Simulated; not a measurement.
# Si63O defect cell: magnetic states, part 2 of 3


DFT PBE, scalar-relativistic, plane waves, PAW, and further levels as typed in the inputs. The steps go on from the part before.

## 4. Relaxing the atoms: r2SCAN

It takes the final geometry of step 2.

input.yaml: that of step 3 with these lines changed.

```diff
@@ -73,2 +73,3 @@
 output:
+  forces: true
   stress: false
@@ -78,6 +79,5 @@
 hamiltonian:
-  xc: pbe
-phonons:
-  supercell: [1, 1, 1]
-  displaced_sites: [0, 1, 2]
-  amplitude: 0.01
+  xc: r2scan
+relax:
+  f_tol: 0.012
+  max_steps: 60
```

Started as:

```
> dft run input.yaml --threads 8 --pin off --max-ram 18432MiB --backend cpu --events-out ev --progress --plain --runs-dir out
```

The program printed:

```text
Warning: the atoms were moved onto the symmetric positions of the space group found under crystal.symmetry.tolerance 1.0e-5 (fractional; no operation is sought that the atoms, as they stand in a round, miss by more than twice it, and no atom is moved by as much as it), and the run uses the moved positions. Before a round's move an operation carried an atom to 6.05e-5 Å from where it should land, the largest such distance. Atom 0 (counting from 0) moved farthest, by 3.02e-5 Å; the longest move in fractions of the cell, of whichever atom, is 0.27 of the tolerance, in 1 round. To run the atoms as typed, lower crystal.symmetry.tolerance until the operations that they miss are no longer found, or set crystal.symmetry.detect: false (a key that needs symmetry detection or time reversal refuses this as the deck is read). The positions used, in the order of the run's atom list: position: [0.5932453847, 0.49945692260703123, 0.5000365525070313]; position: [0.63788822565, 0.6062450631570313, 0.6067792348570312]; position: [0.63788822565, 0.3927142402570312, 0.3932484119570312]; position: [0.3665700661, 0.6041930101570313, 0.3953004649570312]; position: [0.366515566, 0.3947475299570313, 0.6047459451570312]; position: [0.5031550478, 0.2637747400070312, 0.2643054642570312]; position: [0.4936990376, 0.26287450920703126, 0.7366189659070312]; position: [0.4937000287, 0.7360904577070313, 0.2634030174070312]; position: [0.5031550478, 0.7351880108570312, 0.7357187351070312]; position: [0.2463542319, 0.49741413165703124, 0.25177675600703125]; position: [0.2463357863, 0.5015652646070312, 0.7482568374570312]; position: [0.75392630415, 0.5023686586570312, 0.24822840780703123]; position: [0.7539330989499999, 0.49660222045703123, 0.7517956359570312]; position: [0.2463357863, 0.2512366376570312, 0.49792821050703123]; position: [0.2463542319, 0.7477167191070312, 0.5020793434570312]; position: [0.7539330989499999, 0.24769783915703125, 0.5028912546570312]; position: [0.75392630415, 0.7512650673070312, 0.49712481645703127]; position: [0.11859651639999999, 0.6273116979570312, 0.6278321401570313]; position: [0.6217326092, 0.12751909330703126, 0.6246367673570312]; position: [0.6217346777, 0.6241109157070313, 0.12803880875703125]; position: [0.11859651639999999, 0.37166133495703124, 0.37218177715703127]; position: [0.6217326092, 0.3748567077570312, 0.8719743818070312]; position: [0.6217346777, 0.8714546663570312, 0.3753825594070312]; position: [0.37579727805, 0.12787696075703125, 0.3760625394570313]; position: [0.37579727805, 0.6234309356570312, 0.8716165143570312]; position: [0.8795315556, 0.6274830584570312, 0.3720104166570312]; position: [0.37580157724999996, 0.3755377375070313, 0.12841107960703124]; position: [0.37580157724999996, 0.8710823955070313, 0.6239557376070312]; position: [0.8795312067, 0.3714858910070312, 0.6280075841070313]; position: [-0.0010200325, 0.49948483415703127, 0.5000086409570312]; position: [0.49897234005, -0.0005139899429688002, 0.5000111740570312]; position: [0.49897234005, 0.49948230105703123, 7.465057031223953e-6]; position: [0.1266635198, 0.12323564570703127, 0.6261263231570312]; position: [0.12666982729999998, 0.6255996518570313, 0.12376991475703125]; position: [0.6221376946, 0.13017591425703123, 0.13069748555703123]; position: [0.1266635198, 0.37336715195703124, 0.8762578294070312]; position: [0.12666982729999998, 0.8757235603570312, 0.37389382325703124]; position: [0.6221376946, 0.8687959895570312, 0.8693175608570313]; position: [0.3762802677, 0.12901061575703127, 0.8704828593570312]; position: [0.87324336015, 0.12147264000703124, 0.37389090935703123]; position: [0.87324336015, 0.6256025657570312, 0.8780208351070312]; position: [0.376283851, 0.8699636684070312, 0.12952980670703126]; position: [0.8732374961, 0.3733736820570312, 0.12199740105703127]; position: [0.8732374961, 0.8774960740570312, 0.6261197930570312]; position: [-0.004137801650000032, 0.24655792735703125, 0.24707745315703122]; position: [0.0026611245, 0.24656727960703123, 0.7529261955070312]; position: [0.0026625803, 0.7524016431570312, 0.24709183195703124]; position: [-0.004137801649999968, 0.7524160219570313, 0.7529355477570312]; position: [0.2526276883, 0.0009579388570312281, 0.25002029825703126]; position: [0.25263073045, -0.001993081192968743, 0.7499965056070312]; position: [0.74586377315, -0.001979331192968747, 0.24987646475703126]; position: [0.74586339015, 0.0009492694070312623, 0.7501384949570312]; position: [0.25263073045, 0.24949696950703126, 0.0014865563070312567]; position: [0.2526276883, 0.7494731768570312, -0.0014644637429687573]; position: [0.74586339015, 0.24935498015703125, -0.0014557942929687459]; position: [0.74586377315, 0.7496170103570312, 0.0014728063070312653]; position: [0.125496184, 0.12381472370703123, 0.12433580235703123]; position: [0.125496184, 0.8751576727570313, 0.8756787514070312]; position: [0.8727474293, 0.12368771560703128, 0.8758057595070312]; position: [0.8727487738, 0.8752829568070313, 0.12421051830703123]; position: [0.0007619480499999999, -0.0005185702929687939, 0.5000098719070313]; position: [0.0007619480499999999, 0.4994836032070312, 1.2045407031229794e-5]; position: [0.4999877375, -0.0005124429429687819, 5.9180570312377865e-6]; position: [-0.0006227735, -0.0005146837429687078, 8.158857031273578e-6];
Warning: RAYON_NUM_THREADS=8 ignored (pool sized by the plan → 8); use --threads N
Engine: dft, aarch64-unknown-linux-gnu
Pseudopotentials: kind: paw
Pseudopotential: O, paw, valence charge 6, recommended cutoff 500 eV (meta_gga), O.paw
Pseudopotential: Si, paw, valence charge 4, recommended cutoff 500 eV (meta_gga), Si.paw
Functional definition: r2SCAN
  parameter k0 = 0.174
  parameter k1 = 0.065
  parameter a1 = 4.9479
  exchange = r2scan_x(k0 = k0, k1 = k1, a1 = a1)
  correlation = r2scan_c
Crystal: 64 atoms, lattice volume = 1281.532 Å³
Basis set: ecut = 500 eV, 32531 PW (Γ), exchange–correlation on 320×320×320 points (64 copies of the dense FFT grid, shifted against one another)
Bands: 193, of which v1, the nominal top of the filled ones, is band 129 counted from 1 (128 counted from 0)
Symmetry: 2 space group operations
Space group: Cm (ITA 8), of the structure as read, at distance tolerance 1.1e-4 Å
k-points: 3 of 8 (time reversal used)
Non-local potential: O, projectors of the file, l = 0: 2, l = 1: 2, l = 2: 1
Non-local potential: Si, projectors of the file, l = 0: 2, l = 1: 2, l = 2: 2
PAW form: soft (Blöchl's): semilocal exchange-correlation on the pseudo side does not see the compensation charge
PAW frozen core: O, regenerated for the run's functional (the file was generated under x = pbe(κ = 0.804, μ = 0.2195149727645171), c = pbe(β = 0.06672455060314922))
PAW frozen core: Si, regenerated for the run's functional (the file was generated under x = pbe(κ = 0.804, μ = 0.2195149727645171), c = pbe(β = 0.06672455060314922))
PAW one-centre angular grid: O, 302 points (default); XC on 160 Gauss nodes
PAW one-centre angular grid: Si, 302 points (default); XC on 160 Gauss nodes
Initial density: superposition of atomic densities (neutral atoms: chi_scale 0, normalization atom), corrected by the library's trained network
Initial wavefunctions: pseudopotential atomic-orbital guess
Functional: x = r2scan, c = r2scan; τ floored in thin density (d = 2e-4 eV/Å³)
SCF iter   1: F=—  HF=-40827.063896 eV  |F-HF|=—  |Δ(HF+E_count)|=         —  Δρ=4.09e-3  dr2=2.94e-1  dr2_τ=4.69e-1  ethr=1.77e-3  ⟨swp⟩=5.0  Hψ=2169  notcnv=0  defer=180
preconditioner: auto → Resta (q_TF=auto, 2.089 Å⁻¹)  ε∞=4.9  [insulator: Δε(μ)=0.761 eV  Ē_g=8.367 eV  n_scr=202 (ndim 8)  ℏωp=16.6 eV  f_vac=0.000  ε∞_Penn≈4.9]
SCF iter   2: F=—  HF=-40827.540271 eV  |F-HF|=—  |Δ(HF+E_count)|=   4.76e-1  Δρ=2.60e-3  dr2=8.67e-2  dr2_τ=7.30e-4  ethr=1.14e-4  ⟨swp⟩=3.0  Hψ=1062  notcnv=0  defer=186
SCF iter   3: F=—  HF=-40827.525563 eV  |F-HF|=—  |Δ(HF+E_count)|=   1.47e-2  Δρ=5.93e-4  dr2=4.28e-3  dr2_τ=6.27e-4  ethr=3.36e-5  ⟨swp⟩=3.0  Hψ=632  notcnv=0  defer=186
SCF iter   4: F=—  HF=-40827.525253 eV  |F-HF|=—  |Δ(HF+E_count)|=   3.10e-4  Δρ=2.61e-4  dr2=8.86e-4  dr2_τ=9.84e-5  ethr=1.66e-6  ⟨swp⟩=2.0  Hψ=794  notcnv=0  defer=186
SCF iter   5: F=—  HF=-40827.525158 eV  |F-HF|=—  |Δ(HF+E_count)|=   9.50e-5  Δρ=7.02e-5  dr2=7.25e-5  dr2_τ=4.89e-6  ethr=3.43e-7  ⟨swp⟩=2.0  Hψ=965  notcnv=0  defer=181
SCF iter   6: F=—  HF=-40827.525189 eV  |F-HF|=—  |Δ(HF+E_count)|=   3.10e-5  Δρ=2.08e-5  dr2=1.12e-5  dr2_τ=9.62e-8  ethr=2.81e-8  ⟨swp⟩=2.0  Hψ=788  notcnv=0  defer=181
SCF iter   7: F=-40827.525192 eV  HF=-40827.525192 eV  |F-HF|=2.74e-9  |Δ(HF+E_count)|=   3.61e-6  Δρ=5.23e-6  dr2=6.20e-7  dr2_τ=1.00e-8  ethr=1.40e-9  ⟨swp⟩=18.3  Hψ=4587  notcnv=0
SCF 1 converged in 7 iterations: F = -40827.525192 eV  dr2 = 6.20e-7
relax step   1: F+E_penalty+E_count = -40827.52519227 eV  Δ(F+E_penalty+E_count) = +0.000e0 eV  max|allowed force component| = 2.570e-1 eV/Å  Δτ_max = 0.0000 Å  (7 SCF iters, dr2 threshold 3.60e-6 eV, accepted)
[... 10 lines left out ...]
relax step   2: F+E_penalty+E_count = -40827.53440370 eV  Δ(F+E_penalty+E_count) = -9.211e-3 eV  max|allowed force component| = 1.854e-1 eV/Å  Δτ_max = 0.0351 Å  (5 SCF iters, dr2 threshold 4.13e-6 eV, accepted)
[... 17 lines left out ...]
relax step   4: F+E_penalty+E_count = -40827.54125517 eV  Δ(F+E_penalty+E_count) = -1.153e-3 eV  max|allowed force component| = 5.290e-2 eV/Å  Δτ_max = 0.0467 Å  (7 SCF iters, dr2 threshold 3.32e-7 eV, accepted)
[... 17 lines left out ...]
relax step   6: F+E_penalty+E_count = -40827.54340254 eV  Δ(F+E_penalty+E_count) = -1.452e-4 eV  max|allowed force component| = 1.988e-2 eV/Å  Δτ_max = 0.0181 Å  (6 SCF iters, accepted)
[... 7 lines left out ...]
relax step   7: F+E_penalty+E_count = -40827.54357682 eV  Δ(F+E_penalty+E_count) = -1.743e-4 eV  max|allowed force component| = 7.973e-3 eV/Å  Δτ_max = 0.0083 Å  (5 SCF iters, accepted)
[... 4 lines left out ...]
SCF 8 converged in 2 iterations: F = -40827.543577 eV  dr2 = 2.51e-8
SCF converged after 2 iterations
Free energy (F): -40827.543577 eV
Harris-Foulkes:  -40827.543577 eV  (|F-HF|=1.64e-8)
Internal energy: -40827.543577 eV  (E = F + TS)
E sigma→0 (E₀):  -40827.543577 eV
Fermi energy:    5.805011 eV
--- Per-component energies (eV) ---
  E_band       = 168.287984
  E_kinetic    = 2721.478272
  E_local      = -2317.788574  (includes V_loc(G=0)·N_el)
  E_nonlocal   = 1620.461378
  E_hartree    = 722.608083
  E_xc         = -3316.046609
  E_vxc        = -3237.114774  (∫ρ·V_xc dr)
  E_paw        = -32888.471335  (= ΣΔE_a)
  E_vpaw       = -193.766147  (= ΣTr[D̂ρ^β])
  E_aug_tail   = 0.001307  (compensation charges beyond the density's cutoff)
  E_vtau       = 129.799639  (kinetic-family band-sum trace: ∫τ·v_τ [+ j·A + Jᵃ·Aᵃ] dr)
  E_ewald      = -7364.938880
  E_core_change = -4.847219  (= ΣΔE_core)
  E_smearing   = -0.000000  (= −TS)
  E_closure    = -0.000000  (closes the sum)
  Σ components = -40827.543577   (vs F -40827.543577, Δ=0.00e0)
--- Forces (eV/Å), atoms counted from 1 ---
  atom   1  O      0.00005359    -0.00007238     0.00007238
  atom   2  Si    -0.00012723    -0.00107964    -0.00197286
  atom   3  Si    -0.00012723     0.00197286     0.00107964
  atom   4  Si    -0.00046870     0.00086824    -0.00086824
  atom   5  Si    -0.00071474    -0.00134404     0.00134404
  atom   6  Si     0.00025624    -0.00259486    -0.00179148
  atom   7  Si     0.00797628     0.00162104    -0.00162104
  atom   8  Si     0.00705286    -0.00088355     0.00088355
  atom   9  Si     0.00025624     0.00179148     0.00259486
  atom  10  Si    -0.00089419    -0.00154377     0.00141803
  atom  11  Si    -0.00040026     0.00183567    -0.00155749
  atom  12  Si    -0.00145298     0.00173253    -0.00226616
  atom  13  Si    -0.00157908    -0.00229481     0.00279363
  atom  14  Si    -0.00040026     0.00155749    -0.00183567
  atom  15  Si    -0.00089419    -0.00141803     0.00154377
  atom  16  Si    -0.00157908    -0.00279363     0.00229481
  atom  17  Si    -0.00145298     0.00226616    -0.00173253
  atom  18  Si     0.00051657     0.00077116     0.00074729
  atom  19  Si    -0.00202668     0.00085770     0.00104518
  atom  20  Si    -0.00225738     0.00164963     0.00119921
  atom  21  Si     0.00051657    -0.00074729    -0.00077116
  atom  22  Si    -0.00202668    -0.00104518    -0.00085770
  atom  23  Si    -0.00225738    -0.00119921    -0.00164963
  atom  24  Si    -0.00123541    -0.00000900     0.00200475
  atom  25  Si    -0.00123541    -0.00200475     0.00000900
  atom  26  Si     0.00094801    -0.00131526     0.00131526
  atom  27  Si    -0.00107562     0.00189104     0.00024454
  atom  28  Si    -0.00107562    -0.00024454    -0.00189104
  atom  29  Si     0.00024339     0.00148592    -0.00148592
  atom  30  Si     0.00080041     0.00015657    -0.00015657
  atom  31  Si     0.00080330    -0.00002443    -0.00017043
  atom  32  Si     0.00080330     0.00017043     0.00002443
  atom  33  Si    -0.00133111    -0.00043261     0.00006294
  atom  34  Si    -0.00156704     0.00044277    -0.00086759
  atom  35  Si     0.00088843    -0.00094207    -0.00105287
  atom  36  Si    -0.00133111    -0.00006294     0.00043261
  atom  37  Si    -0.00156704     0.00086759    -0.00044277
  atom  38  Si     0.00088843     0.00105287     0.00094207
  atom  39  Si    -0.00156145    -0.00120759     0.00120759
  atom  40  Si    -0.00036152    -0.00121863    -0.00244701
  atom  41  Si    -0.00036152     0.00244701     0.00121863
  atom  42  Si    -0.00149479     0.00105921    -0.00105921
  atom  43  Si    -0.00105971    -0.00150729    -0.00091860
  atom  44  Si    -0.00105971     0.00091860     0.00150729
  atom  45  Si     0.00038443     0.00009405    -0.00038828
  atom  46  Si     0.00142950     0.00067733    -0.00067733
  atom  47  Si     0.00142196    -0.00090277     0.00090277
  atom  48  Si     0.00038443     0.00038828    -0.00009405
  atom  49  Si     0.00218481    -0.00235249    -0.00029311
  atom  50  Si     0.00156247     0.00232024     0.00051276
  atom  51  Si     0.00043664     0.00094631     0.00144109
  atom  52  Si     0.00057633    -0.00051685    -0.00142997
  atom  53  Si     0.00156247    -0.00051276    -0.00232024
  atom  54  Si     0.00218481     0.00029311     0.00235249
  atom  55  Si     0.00057633     0.00142997     0.00051685
  atom  56  Si     0.00043664    -0.00144109    -0.00094631
  atom  57  Si    -0.00043697     0.00081175     0.00142530
  atom  58  Si    -0.00043697    -0.00142530    -0.00081175
  atom  59  Si    -0.00142599     0.00004116    -0.00004116
  atom  60  Si    -0.00088949    -0.00028840     0.00028840
  atom  61  Si     0.00117264    -0.00016290     0.00115181
  atom  62  Si     0.00117264    -0.00115181     0.00016290
  atom  63  Si     0.00058593     0.00000579    -0.00000579
  atom  64  Si     0.00007881     0.00032426    -0.00032426
  max |Σ_I F_I| component: 1.10e-5 eV/Å
--- Band table (eV) ---
[... 3 lines left out ...]
--- Relaxed structure (7 steps of the walk, 7 accepted, 0 SCFs on fresh bases) ---
  F+E_penalty+E_count = -40827.54357682 eV   max|allowed force component| = 7.973e-3 eV/Å
  atoms:
    - { symbol: O, position: [0.5954474311967807, 0.4994918769123623, 0.5000015982017002] }
    - { symbol: Si, position: [0.6372101720235076, 0.6055516732301937, 0.6060796955988205] }
    - { symbol: Si, position: [0.6372101720235076, 0.39341377951524215, 0.39394180188386896] }
    - { symbol: Si, position: [0.36545156390156847, 0.6103619349521304, 0.38913154016193224] }
    - { symbol: Si, position: [0.3654540753482284, 0.3886158608084404, 0.6108776143056222] }
    - { symbol: Si, position: [0.5028566009775355, 0.26380470869223266, 0.2643187787268288] }
    - { symbol: Si, position: [0.49522176591946354, 0.26006968192916263, 0.7394237931848998] }
    - { symbol: Si, position: [0.4952459336688147, 0.7388886397663085, 0.26060483534775397] }
    - { symbol: Si, position: [0.5028566009775355, 0.7351746963872337, 0.73568876642183] }
    - { symbol: Si, position: [0.24613014479750758, 0.49773889231309354, 0.25084449472772063] }
    - { symbol: Si, position: [0.24612566874167452, 0.5012190098758322, 0.7491774451961085] }
    - { symbol: Si, position: [0.7535450445175923, 0.502268861089526, 0.24878137916024526] }
    - { symbol: Si, position: [0.7535379788722186, 0.4966857136797032, 0.7512302726765541] }
    - { symbol: Si, position: [0.24612566874167452, 0.250316029917954, 0.49827446523823027] }
    - { symbol: Si, position: [0.24613014479750758, 0.7486489803863421, 0.501754582800969] }
    - { symbol: Si, position: [0.7535379788722186, 0.24826320243750877, 0.5028077614343593] }
    - { symbol: Si, position: [0.7535450445175923, 0.7507120959538174, 0.49722461402453666] }
    - { symbol: Si, position: [0.11952675005249437, 0.6267399081191691, 0.6272709427761917] }
    - { symbol: Si, position: [0.622542337204429, 0.12680469986097134, 0.6246288129893542] }
    - { symbol: Si, position: [0.6225464859756991, 0.6240834982560642, 0.12732588952447862] }
    - { symbol: Si, position: [0.11952675005249437, 0.372222532337871, 0.3727535669948934] }
    - { symbol: Si, position: [0.622542337204429, 0.3748646621247083, 0.8726887752530912] }
    - { symbol: Si, position: [0.6225464859756991, 0.8721675855895837, 0.37540997685799826] }
    - { symbol: Si, position: [0.3758118327205383, 0.12772185050946183, 0.37609546789661263] }
    - { symbol: Si, position: [0.3758118327205383, 0.62339800721745, 0.8717716246046008] }
    - { symbol: Si, position: [0.8793483751620952, 0.6274285272951626, 0.37206494781889987] }
    - { symbol: Si, position: [0.37581424575133, 0.3755772906773865, 0.12823577615402051] }
    - { symbol: Si, position: [0.37581424575133, 0.8712576989600422, 0.6239161844366761] }
    - { symbol: Si, position: [0.879360909315741, 0.3715367247669138, 0.6279567503471488] }
    - { symbol: Si, position: [-0.0010226715496380672, 0.49948429999667265, 0.50000917511739] }
    - { symbol: Si, position: [0.49910789052898763, -0.0005072110906603224, 0.500010056273878] }
    - { symbol: Si, position: [0.49910789052898763, 0.4994834188401846, 6.86204722746068e-7] }
    - { symbol: Si, position: [0.12586343373851128, 0.12277711604723379, 0.6260578137268433] }
    - { symbol: Si, position: [0.1258703209262664, 0.6255335046634903, 0.12331355098451774] }
    - { symbol: Si, position: [0.622301537128138, 0.13020074673000298, 0.13072945747640663] }
    - { symbol: Si, position: [0.12586343373851128, 0.37343566138721923, 0.8767163590668289] }
    - { symbol: Si, position: [0.1258703209262664, 0.876179924129545, 0.3739599704505722] }
    - { symbol: Si, position: [0.622301537128138, 0.8687640176376558, 0.8692927283840595] }
    - { symbol: Si, position: [0.37567319110584324, 0.1279603330366179, 0.8715331420774447] }
    - { symbol: Si, position: [0.8732708562860224, 0.1223728157078068, 0.37410994980360746] }
    - { symbol: Si, position: [0.8732708562860224, 0.6253835253104552, 0.8771206594062558] }
    - { symbol: Si, position: [0.3756819552158439, 0.8710005181765812, 0.12849295693748136] }
    - { symbol: Si, position: [0.873291828757347, 0.3735757268612426, 0.12289239822525845] }
    - { symbol: Si, position: [0.873291828757347, 0.8766010768888042, 0.62591774825282] }
    - { symbol: Si, position: [-0.00343887685700496, 0.24720115035752743, 0.2477376385563033] }
    - { symbol: Si, position: [0.0024085460990081018, 0.2466600057143468, 0.752833469399716] }
    - { symbol: Si, position: [0.0024039277966795593, 0.7523044052695609, 0.24718906984450167] }
    - { symbol: Si, position: [-0.0034388768570048963, 0.7517558365577595, 0.752292324756535] }
    - { symbol: Si, position: [0.2522501881812236, 0.0010683790338228997, 0.25015639686384955] }
    - { symbol: Si, position: [0.2522504897639662, -0.0021035128443336504, 0.7498601325542812] }
    - { symbol: Si, position: [0.7465121420530832, -0.001369718098136391, 0.2498940261806165] }
    - { symbol: Si, position: [0.7465169487236923, 0.0003316721125135164, 0.7501301906538991] }
    - { symbol: Si, position: [0.2522504897639662, 0.2496333425597816, 0.0015969879583961643] }
    - { symbol: Si, position: [0.2522501881812236, 0.7493370782502131, -0.0015749039197604287] }
    - { symbol: Si, position: [0.7465169487236923, 0.24936328446016356, -0.0008381969984509998] }
    - { symbol: Si, position: [0.7465121420530832, 0.7495994489334459, 0.000863193212198909] }
    - { symbol: Si, position: [0.12530664746487152, 0.1240120340161153, 0.12453689770466662] }
    - { symbol: Si, position: [0.12530664746487152, 0.8749565774093961, 0.8754814410979475] }
    - { symbol: Si, position: [0.8728709148651225, 0.12362592780312724, 0.8758675473109353] }
    - { symbol: Si, position: [0.8728648420401286, 0.8753391762292274, 0.12415429888483522] }
    - { symbol: Si, position: [-0.00017741693977263066, -0.0005153139605778975, 0.4999965222349627] }
    - { symbol: Si, position: [-0.00017741693977263066, 0.49949695287909984, 8.789074640333405e-6] }
    - { symbol: Si, position: [0.5000478183477076, -0.0005175457064323317, 1.1020820494787531e-5] }
    - { symbol: Si, position: [-0.0005122701131026091, -0.0005197764613380821, 1.325157540064774e-5] }
```

It took 7.9 min on 8 threads of Arm Neoverse N1, shared host; peak memory 5.7 GiB.

Relaxation path:

```
step  E - E(step 1) (eV/cell)  largest force component (eV/Å)
   1                   0.0000                          0.2570
   2                  -0.0092                          0.1854
   3                  -0.0149                          0.0581
   4                  -0.0161                          0.0529
   5                  -0.0181                          0.0203
   6                  -0.0182                          0.0199
   7                  -0.0184                          0.0080
```

Step 1 is the start.

[end of part 2 of 3]
